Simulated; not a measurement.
# WCCl: properties of a relaxed candidate

Method: DFT PBE, scalar-relativistic, plane waves, PAW.

**1. The system as given**

It takes space group P4/mmm (No. 123, tetragonal). Conventional cell: a = 2.992 Å, b = 2.992 Å, c = 4.905 Å, α = 90.00°, β = 90.00°, γ = 90.00°. W (site symmetry 4/mmm) has 4 C at 2.12 Å and 2 Cl at 2.45 Å as nearest neighbours. Around C (site symmetry 4/mmm) lie 4 W at 2.12 Å. Around Cl (site symmetry 4/mmm) lie 2 W at 2.45 Å.

As a file:

```
W C Cl
1.0
     2.99160    0.00000    0.00000
     0.00000    2.99160    0.00000
     0.00000    0.00000    4.90450
W C Cl
1 1 1
Direct
  0.00000 0.00000 0.00000
  0.50000 0.50000 0.00000
  0.00000 0.00000 0.50000
```

It is the end of an earlier relaxation with the same method, from an invented guess; it needn't be the stable form of this composition. At a tolerance of 0.05 Å it has space group P4/mmm (No. 123); it has 14.63 Å³/atom, an uncorrected energy of +0.14 eV/atom over the elements.

**2. Static run: bands, density of states and charges**

File input.yaml:

```yaml
crystal:
  lattice:
    - [2.9916025785, 0.0, 0.0]
    - [0.0, 2.9916025785, 0.0]
    - [0.0, 0.0, 4.9045024325]
  atoms:
    - { symbol: W, position: [0.0, 0.0, 0.0] }
    - { symbol: C, position: [0.5, 0.5, 0.0] }
    - { symbol: Cl, position: [0.0, 0.0, 0.5] }
basis:
  ecutwfc: 420
kpoints:
  mp_grid: { grid: [16, 16, 10] }
  band_path:
    path:
      - [[0.0, 0.0, 0.0], [0.0, 0.5, 0.0], [0.5, 0.5, 0.0], [0.0, 0.0, 0.0], [0.0, 0.0, 0.5], [0.0, 0.5, 0.5], [0.5, 0.5, 0.5], [0.0, 0.0, 0.5]]
      - [[0.0, 0.5, 0.0], [0.0, 0.5, 0.5]]
      - [[0.5, 0.5, 0.0], [0.5, 0.5, 0.5]]
    npoints: 14
hamiltonian:
  xc: pbe
scf:
  occupations: { method: gaussian, width: 0.1 }
  n_extra_bands: 7
output:
  forces: true
  stress: true
  eigenvalues: true
  populations: true
  dos: { projected: true, de: 0.02, nscf_kmesh: { grid: [20, 20, 12] } }
  bader: true
  write_density: true
  write_potential: true
  elf: true
  volumetric_format: npy
```

Launch:

```
$ dft run input.yaml --threads 1 --pin off --max-ram 2048MiB --backend cpu --events-out ev --progress --plain --runs-dir out
```

**Question.** How long does this run take on 1 thread of Intel Xeon Platinum 8259CL at 2.50GHz (Skylake/Cascade Lake), shared host, and how much memory does it need?

About 65 s, with a peak of 0.59 GiB.
